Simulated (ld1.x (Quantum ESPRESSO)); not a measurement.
**An ultrasoft potential for platinum, from input to tests**

Aim: build the potential from the settings below, then test how well it stands in for the atom: other configurations, scattering, ghost states and the plane-wave cutoff that it needs.

Program: ld1.x (Quantum ESPRESSO) 7.5. Reference atom: PBE, scalar-relativistic, spherical and spin-unpolarised. All values are calculated.

## Step 1: The design

The settings as typed:

```
element                 : platinum (Pt, Z = 78)
type                    : ultrasoft
frozen core             : [Kr] 4d10 4f14
valence charge          : 18
reference configuration : 5s2 5p6 5d9 6s1 6p0
partial waves           : 5s (bound): rcut 1.20, rcutus 1.40 bohr; 6s (bound): rcut 1.20, rcutus 1.40 bohr; 5p (bound): rcut 1.80, rcutus 2.00 bohr; 6p (bound, empty): rcut 1.80, rcutus 2.00 bohr; 5d (bound): rcut 1.35, rcutus 1.45 bohr; 5d channel at 1.1 Ry: rcut 1.35, rcutus 1.45 bohr
local potential         : all-electron potential smoothed inside 1.15 bohr (lloc = -2)
core correction         : Bessel-smoothed model core inside 0.90 bohr
augmentation charge     : PSQ, inside the norm-conserving radii
```

The nodes and maxima of the atom's own shells, from an earlier all-electron run, set the scale for the radii.

All-electron outer shells of the reference configuration (PBE, scalar-relativistic, ld1.x):

```json
{"shell": "4d", "level (eV)": "-306.83", "outermost node (bohr)": "0.20", "outermost maximum (bohr)": "0.42"}
{"shell": "5s", "level (eV)": "-101.82", "outermost node (bohr)": "0.49", "outermost maximum (bohr)": "0.87"}
{"shell": "4f", "level (eV)": "-70.08", "outermost node (bohr)": "–", "outermost maximum (bohr)": "0.38"}
{"shell": "5p", "level (eV)": "-56.02", "outermost node (bohr)": "0.53", "outermost maximum (bohr)": "0.98"}
{"shell": "5d", "level (eV)": "-6.14", "outermost node (bohr)": "0.57", "outermost maximum (bohr)": "1.26"}
{"shell": "6s", "level (eV)": "-5.66", "outermost node (bohr)": "1.14", "outermost maximum (bohr)": "2.38"}
{"shell": "6p", "level (eV)": "-0.84", "outermost node (bohr)": "1.36", "outermost maximum (bohr)": "3.69"}
```

## Step 2: Generating the potential

Contents of Pt.in:

```
 &input
   title='Pt', zed=78., rel=1, dft='PBE', iswitch=3,
   config='[Xe] 4f14 5d9 6s1 6p0',
   nld=3, rlderiv=2.20, eminld=-9.0, emaxld=5.0, deld=0.04
 /
 &inputp
   pseudotype=3, tm=.true., lloc=-2, rcloc=1.15,
   nlcc=.true., new_core_ps=.true., rcore=0.90,
   which_augfun='PSQ', rmatch_augfun_nc=.true.,
   file_pseudopw='Pt.UPF', file_wfcaegen='ae.wfc', file_wfcncgen='nc.wfc', file_beta='beta', file_chi='chi', file_wfcusgen='us.wfc'
 /
6
5S  1  0   2.00   0.00  1.20  1.40  0.0
6S  2  0   1.00   0.00  1.20  1.40  0.0
5P  2  1   6.00   0.00  1.80  2.00  0.0
6P  3  1   0.00   0.00  1.80  2.00  0.0
5D  3  2   9.00   0.00  1.35  1.45  0.0
5D  3  2   0.00   1.10  1.35  1.45  0.0
 &test
   configts(1)='5s2 5p6 5d9 6s1 6p0'
 /
```

Command:

```
$ ld1.x < Pt.in > Pt.out
```

What the program wrote to Pt.out (without the banner and most projector matrices):

```text
     Program LD1 v.7.5
     --------------------------- All-electron run ----------------------------

     Pt
     scalar relativistic calculation

     atomic number is 78.00
     dft =PBE   lsd =0 sic =0 latt =0  beta=0.20 tr2=1.0E-14
     Exchange-correlation= PBE
                           (   1   4   3   4   0   0   0)
     mesh =1277 r(mesh) =  98.81913 a.u. xmin = -7.00 dx = 0.01250
     1 Ry =  13.60569312 eV, c = 137.03599908

     n l     nl                  e(Ry)          e(Ha)          e(eV)
     1 0     1S 1( 2.00)     -5765.1789     -2882.5894    -78439.2542
     2 0     2S 1( 2.00)     -1012.7710      -506.3855    -13779.4512
     2 1     2P 1( 6.00)      -877.5779      -438.7889    -11940.0552
     3 0     3S 1( 2.00)      -237.8928      -118.9464     -3236.6959
     3 1     3P 1( 6.00)      -198.5305       -99.2653     -2701.1453
     4 0     4S 1( 2.00)       -51.1201       -25.5601      -695.5248
     4 1     4P 1( 6.00)       -38.2145       -19.1072      -519.9347
     3 2     3D 1(10.00)      -155.8883       -77.9441     -2120.9682
     5 0     5S 1( 2.00)        -7.4835        -3.7418      -101.8186
     5 1     5P 1( 6.00)        -4.1173        -2.0586       -56.0182
     4 2     4D 1(10.00)       -22.5518       -11.2759      -306.8335
     4 3     4F 1(14.00)        -5.1506        -2.5753       -70.0775
     5 2     5D 1( 9.00)        -0.4514        -0.2257        -6.1410
     6 0     6S 1( 1.00)        -0.4159        -0.2080        -5.6590
     6 1     6P 1( 0.00)        -0.0618        -0.0309        -0.8404

     final scf error:  8.4E-15 reached in  33 iterations

     Etot =  -36827.040744 Ry,  -18413.520372 Ha, -501057.414987 eV

     Ekin =   41083.472486 Ry,   20541.736243 Ha,  558969.119073 eV
     Encl =  -91527.342179 Ry,  -45763.671089 Ha,-1245292.930048 eV
     Eh   =   14325.193858 Ry,    7162.596929 Ha,  194904.191556 eV
     Exc  =    -708.364909 Ry,    -354.182454 Ha,   -9637.795568 eV

     normalization and overlap integrals

     s(1S/1S) =  1.000000  <r> =   0.0171  <r2> =    0.0004  r(max) =   0.0106
     s(2S/2S) =  1.000000  <r> =   0.0723  <r2> =    0.0062  r(max) =   0.0612
     s(2P/2P) =  1.000000  <r> =   0.0652  <r2> =    0.0052  r(max) =   0.0507
     s(3S/3S) =  1.000000  <r> =   0.1871  <r2> =    0.0400  r(max) =   0.1726
     s(3P/3P) =  1.000000  <r> =   0.1882  <r2> =    0.0411  r(max) =   0.1726
     s(4S/4S) =  1.000000  <r> =   0.4150  <r2> =    0.1944  r(max) =   0.3890
     s(4P/4P) =  1.000000  <r> =   0.4419  <r2> =    0.2219  r(max) =   0.4089
     s(3D/3D) =  1.000000  <r> =   0.1704  <r2> =    0.0340  r(max) =   0.1396
     s(5S/5S) =  1.000000  <r> =   0.9525  <r2> =    1.0184  r(max) =   0.8657
     s(5P/5P) =  1.000000  <r> =   1.1047  <r2> =    1.3824  r(max) =   0.9810
     s(4D/4D) =  1.000000  <r> =   0.4682  <r2> =    0.2534  r(max) =   0.4193
     s(4F/4F) =  1.000000  <r> =   0.5162  <r2> =    0.3247  r(max) =   0.3842
     s(5D/5D) =  1.000000  <r> =   1.6991  <r2> =    3.5189  r(max) =   1.2596
     s(6S/6S) =  1.000000  <r> =   2.9330  <r2> =    9.9362  r(max) =   2.3828
     s(6P/6P) =  1.000000  <r> =   5.0579  <r2> =   31.0052  r(max) =   3.6906

     ------------------------ End of All-electron run ------------------------

     --------------------- Generating US pseudopotential ---------------------

      Generating local potential from pseudized AE potential:
      Matching radius rcloc =   1.1500
      Enforcing V''(0)=0 (lloc=-2)

      Local pseudo, rcloc= 1.154 Estimated cut-off energy=    23.77 Ry

      Computing core charge for nlcc:

       r > 0.91 : true rho core
      Core charge pseudized with two Bessel functions
      Integrated core pseudo-charge :  18.63
      Wfc-us  5S rcutus= 1.410  Estimated cut-off energy=    27.36 Ry
      Wfc-us  6S rcutus= 1.410  Estimated cut-off energy=    53.49 Ry
      Wfc-us  5P rcutus= 2.000  Estimated cut-off energy=    21.99 Ry
      Wfc-us  6P rcutus= 2.000  Estimated cut-off energy=    40.97 Ry
      Wfc-us  5D rcutus= 1.445  Estimated cut-off energy=    53.97 Ry
      Wfc-us  5D rcutus= 1.445  Estimated cut-off energy=    57.86 Ry

     Q pseudized with Bessel functions
     Expected ecutrho=     235.4922 due to l1=  2   l2=  2

     ------------------- End of pseudopotential generation -------------------

     [... the all-electron block is printed once more ...]


     Computing logarithmic derivative in   2.19693
     Computing logarithmic derivative in   2.19693
     Computing the partial wave expansion
     R is outside the sphere for l=    0 j= 0.00
     R is outside the sphere for l=    0 j= 0.00
     R is outside the sphere for l=    1 j= 0.00
     R is outside the sphere for l=    1 j= 0.00
     R is outside the sphere for l=    2 j= 0.00
     R is outside the sphere for l=    2 j= 0.00

     ---------------------- Testing the pseudopotential ----------------------

     Pt
     scalar relativistic calculation

     atomic number is 78.00   valence charge is 18.00
     dft =PBE   lsd =0 sic =0 latt =0  beta=0.20 tr2=1.0E-14
     mesh =1277 r(mesh) =  98.81913 xmin = -7.00 dx = 0.01250

     n l     nl             e AE (Ry)        e PS (Ry)    De AE-PS (Ry)
     1 0     5S   1( 2.00)       -7.48353       -7.48350       -0.00003
     2 1     5P   1( 6.00)       -4.11726       -4.11726        0.00000
     3 2     5D   1( 9.00)       -0.45135       -0.45135       -0.00000
     2 0     6S   1( 1.00)       -0.41593       -0.41589       -0.00003
     3 1     6P   1( 0.00)       -0.06177       -0.06176       -0.00001

     eps = 1.3E-15  iter =  6

     Etot =  -36827.040744 Ry,  -18413.520372 Ha, -501057.414987 eV
     Etotps =  -305.456126 Ry,    -152.728063 Ha,   -4155.942312 eV

     Ekin =      74.213257 Ry,      37.106629 Ha,    1009.722802 eV
     Encl =    -520.055429 Ry,    -260.027715 Ha,   -7075.714577 eV
     Ehrt =     204.916143 Ry,     102.458071 Ha,    2788.026152 eV
     Ecxc =     -92.079761 Ry,     -46.039881 Ha,   -1252.808974 eV
     (Ecc =     -61.495082 Ry,     -30.747541 Ha,    -836.683209 eV)
     Epseu=      27.549665 Ry,      13.774832 Ha,     374.832285 eV

     ---------------------- End of pseudopotential test ----------------------
```

It took 2.3 s on 1 thread, shared host. This counts the later configuration tests of the new file too.

Partial waves on a coarse radial grid (AE all-electron, PS pseudo):

```csv
r (bohr),6s AE,6s PS
0.100,-0.0718,-0.1630
0.200,-0.0244,-0.3091
0.300,0.1834,-0.4239
0.400,0.1322,-0.4976
0.500,-0.0474,-0.5261
0.600,-0.2077,-0.5105
0.700,-0.2918,-0.4571
0.800,-0.2978,-0.3746
0.900,-0.2449,-0.2728
1.000,-0.1552,-0.1609
1.100,-0.0473,-0.0460
1.200,0.0651,0.0667
1.300,0.1733,0.1737
1.400,0.2722,0.2722
1.500,0.3592,0.3592
1.600,0.4333,0.4333
1.700,0.4949,0.4949
1.800,0.5445,0.5445
1.900,0.5833,0.5833
2.000,0.6125,0.6125
2.100,0.6331,0.6331
2.200,0.6464,0.6464
2.300,0.6534,0.6534
2.400,0.6549,0.6549
2.500,0.6519,0.6519
2.600,0.6452,0.6452
```

(Continued in part 2 of 2.)
